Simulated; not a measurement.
**Ra⁴⁸⁺ in [Ar] 3d10 4s2 4p5 4d4 4f1: an all-electron calculation**

Aim: the levels, the sizes of the orbitals and the parts of the energy of the radium ion Ra48+.

Program: a radial shooting solver on a logarithmic mesh, Libxc functionals. Level of theory: scalar-relativistic Kohn-Sham, revPBE, spin-polarised, spherical densities, finite nucleus; open shells are filled with parallel spins first. These are calculated values, not measurements, unless marked.

## Step 1: What is computed

| Property | Result |
| --- | --- |
| element | radium (Z = 88) |
| charge | +48 |
| electrons | 40 |
| configuration | [Ar] 3d10 4s2 4p5 4d4 4f1 |
| nuclear rms radius | 5.7211 fm |

Outer shells as boxes (Hund's rule):

Ra⁴⁸⁺
```
[Ar] core
3d [↑↓][↑↓][↑↓][↑↓][↑↓]
4s [↑↓]
4p [↑↓][↑↓][↑ ]
4d [↑ ][↑ ][↑ ][↑ ][  ]
4f [↑ ][  ][  ][  ][  ][  ][  ]
```

In the logs a row gives level, spin channel, occupation and eigenvalue; Etot, Ekin, Encl (electron-nucleus), Eh (Hartree) and Exc are energies, all in hartree; err is the last residual, it the number of iterations.

## Step 2: Self-consistent calculation

The run's settings:

```text
Z 88
configuration [Ar] 3d10 4s2 4p5 4d4 4f1
relativity scalar-relativistic
functional pbe_r,pbe
spin polarised
nucleus finite rms 5.7211 fm
c 137.035999084
```

Output:

```text
1s      1   1.0000       -3914.78983165
2s      1   1.0000        -791.33278310
2p      1   3.0000        -680.98397522
3s      1   1.0000        -259.64781424
3p      1   3.0000        -228.45207378
3d      1   5.0000        -200.20815550
4s      1   1.0000        -118.57322209
4p      1   3.0000        -107.17677213
4d      1   4.0000         -95.98687378
4f      1   1.0000         -85.60831432
1s      2   1.0000       -3914.74067178
2s      2   1.0000        -791.09415059
2p      2   3.0000        -680.76488749
3s      2   1.0000        -259.43672238
3p      2   3.0000        -228.21944802
3d      2   5.0000        -199.93370016
4s      2   1.0000        -117.75422595
4p      2   2.0000        -106.37572407
4d      2   0.0000         -95.19341265
4f      2   0.0000         -84.91550192
Etot -23331.717498136542
Ekin 27185.824981969916
Encl -54985.0460556913
Eh 4807.61897524848
Exc -340.11539966363546
err 9.191014638147595e-09
it 14
```

## Step 3: Radial structure

From the orbitals of this run (lengths in bohr):

| level | occupation | energy (eV) | <r> | outermost maximum (interpolated) | 90 % within | nodes |
| --- | --- | --- | --- | --- | --- | --- |
| 1s up | 1 | -106527 | 0.01457 | 0.00878 | 0.0269 | 0 |
| 1s down | 1 | -106526 | 0.01456 | 0.00878 | 0.0269 | 0 |
| 2s up | 1 | -21533 | 0.06117 | 0.0516 | 0.0954 | 1 |
| 2s down | 1 | -21527 | 0.06116 | 0.0516 | 0.0953 | 1 |
| 2p up | 3 | -18530.5 | 0.05635 | 0.0436 | 0.0921 | 0 |
| 2p down | 3 | -18524.6 | 0.05634 | 0.0436 | 0.0921 | 0 |
| 3s up | 1 | -7065.4 | 0.1563 | 0.145 | 0.229 | 2 |
| 3s down | 1 | -7059.6 | 0.1562 | 0.145 | 0.229 | 2 |
| 3p up | 3 | -6216.5 | 0.1590 | 0.147 | 0.237 | 1 |
| 3p down | 3 | -6210.2 | 0.1588 | 0.147 | 0.237 | 1 |
| 3d up | 5 | -5447.9 | 0.1438 | 0.119 | 0.222 | 0 |
| 3d down | 5 | -5440.5 | 0.1437 | 0.119 | 0.221 | 0 |
| 4s up | 1 | -3226.5 | 0.3165 | 0.311 | 0.448 | 3 |
| 4s down | 1 | -3204.3 | 0.3167 | 0.311 | 0.448 | 3 |
| 4p up | 3 | -2916.4 | 0.3301 | 0.325 | 0.471 | 2 |
| 4p down | 2 | -2894.6 | 0.3305 | 0.325 | 0.472 | 2 |
| 4d up | 4 | -2611.9 | 0.3282 | 0.319 | 0.477 | 1 |
| 4d down | 0 | -2590.3 | 0.3287 | 0.319 | 0.478 | 1 |
| 4f up | 1 | -2329.5 | 0.3027 | 0.264 | 0.447 | 0 |
| 4f down | 0 | -2310.7 | 0.3023 | 0.262 | 0.447 | 0 |

Radial density 4πr²ρ:

| r (bohr) | 4πr²ρ (e/bohr) |
| --- | --- |
| 0.000642 | 9.434 |
| 0.000920 | 15.65 |
| 0.00132 | 25.35 |
| 0.00188 | 39.41 |
| 0.00269 | 59.19 |
| 0.00385 | 83.47 |
| 0.00552 | 107.8 |
| 0.00791 | 123.5 |
| 0.0113 | 123.2 |
| 0.0161 | 112.3 |
| 0.0231 | 116.7 |
| 0.0331 | 150.5 |
| 0.0475 | 168.4 |
| 0.0675 | 137.9 |
| 0.0968 | 137.4 |
| 0.139 | 148.1 |
| 0.199 | 78.85 |
| 0.285 | 57.47 |
| 0.409 | 32.16 |
| 0.581 | 3.466 |
| 0.833 | 0.03796 |

Slater integrals of the outer shells (eV):

| integral | shells | value |
| --- | --- | --- |
| F0 | 4f, 4f | 81.232 |
| F2 | 4f, 4f | 44.087 |
| F4 | 4f, 4f | 29.063 |
| F6 | 4f, 4f | 21.365 |
| F0 | 4f, 4d | 76.743 |
| F2 | 4f, 4d | 38.250 |
| F4 | 4f, 4d | 24.851 |
| G1 | 4f, 4d | 37.680 |
| G3 | 4f, 4d | 26.575 |
| G5 | 4f, 4d | 19.713 |

X-ray form factor f at sin θ/λ (1/Å): 0.05: 39.96, 0.15: 39.68, 0.25: 39.12, 0.4: 37.82, 0.6: 35.37, 1: 29.22, 1.5: 22.02.

## Step 4: What came out

```
                        quantity                      value
                    total energy        -23331.7175 hartree
exchange-correlation share of it                     1.46 %
                            −T/E                     1.1652
          highest occupied level          4f up, -2329.5 eV
    most extended occupied level  4p down, <r> = 0.331 bohr
 radius at density 0.001 e/bohr³                 0.899 bohr
    maxima of the radial density                          4
```

What this shows: 4 principal shells are occupied and 4 maxima appear in the radial density. Relativity lifts −T/E to 1.165. This is not the tabulated ground configuration, so its levels and sizes aren't those of the ground state, and no measured value stands beside it.

Timing: the run behind this took 0.14 s of wall time on one thread (processor not recorded).
